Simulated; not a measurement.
## CH₄BFSSi, SMILES FB1SC1[SiH3]: a rigid torsion scan

Computed with an electronic-structure code through its Python package.

Script `torsion_ch4bfssi.py`:
```python
"""Energy of CH4BFSSi as one group turns about a bond."""

import logging
import sys

import dft as az
from ase import Atoms

logging.basicConfig(stream=sys.stdout, format="%(name)s: %(message)s")
logger = logging.getLogger("dft_job")
logger.setLevel(logging.INFO)

atoms = Atoms(["F", "B", "S", "C", "Si", "H", "H", "H", "H"], positions=[
    (0.9411, -1.8701, -1.7588),
    (1.2587, -0.8794, -0.747),
    (1.5713, -0.5665, 1.177),
    (0.8262, 0.3956, 0.0269),
    (-1.0913, 0.3651, 0.3011),
    (1.2536, 1.3532, -0.238),
    (-1.5144, -0.9803, 0.6812),
    (-1.7409, 0.8207, -0.9146),
    (-1.4157, 1.3153, 1.4552),
])

# start the scan from a relaxed geometry
first = (
    az.Crystal.molecule_from_ase(atoms).calculation()
    .basis(gaussian="def2-SVP")
    .functional("b3lyp", dispersion="d4")
    .relax(force_tolerance=0.02, max_steps=80)
)
atoms.positions = first.run().report["positions_ang"]

start = atoms.get_dihedral(1, 3, 4, 6)
energies = {}
for turn in range(0, 121, 15):
    turned = atoms.copy()
    turned.set_dihedral(1, 3, 4, 6, start + turn, indices=[4, 6, 7, 8])
    base = (
        az.Crystal.molecule_from_ase(turned).calculation()
        .basis(gaussian="def2-SVP")
        .functional("b3lyp", dispersion="d4")
    )
    energies[round((start + turn) % 360)] = base.run().report["free_energy_ev"]
floor = min(energies.values())
logger.info("dihedral B1-C3-Si4-H6 (deg)   E - E(min) (kcal/mol)")
for angle, e in sorted(energies.items()):
    logger.info(f"{angle:8d} {23.060548 * (e - floor):14.3f}  " + "#" * int(30 * (e - floor) / max(max(energies.values()) - floor, 1e-9)))
```

Output of `python torsion_ch4bfssi.py`:
```text
dft_job: dihedral B1-C3-Si4-H6 (deg)   E - E(min) (kcal/mol)
dft_job:       16          0.000
dft_job:       31          0.293  ####
dft_job:       46          0.987  ###############
dft_job:       61          1.680  #########################
dft_job:       76          1.959  ##############################
dft_job:       91          1.669  #########################
dft_job:      106          0.999  ###############
dft_job:      121          0.343  #####
dft_job:      136          0.075  #
```

The scan is rigid and the energies are electronic, in a modest basis. With rigid groups the curve can differ much from the relaxed path, the start wasn't checked as a minimum of this torsion, and equivalent turns needn't return to the same energy. b3lyp holds the VWN-RPA fit, as in Gaussian; the form of ORCA and Turbomole is b3lyp5. Run time: 36 s on 1 thread of AMD EPYC 9R45 96-Core Processor (Zen 5) (shared host), peak memory 0.29 GiB.
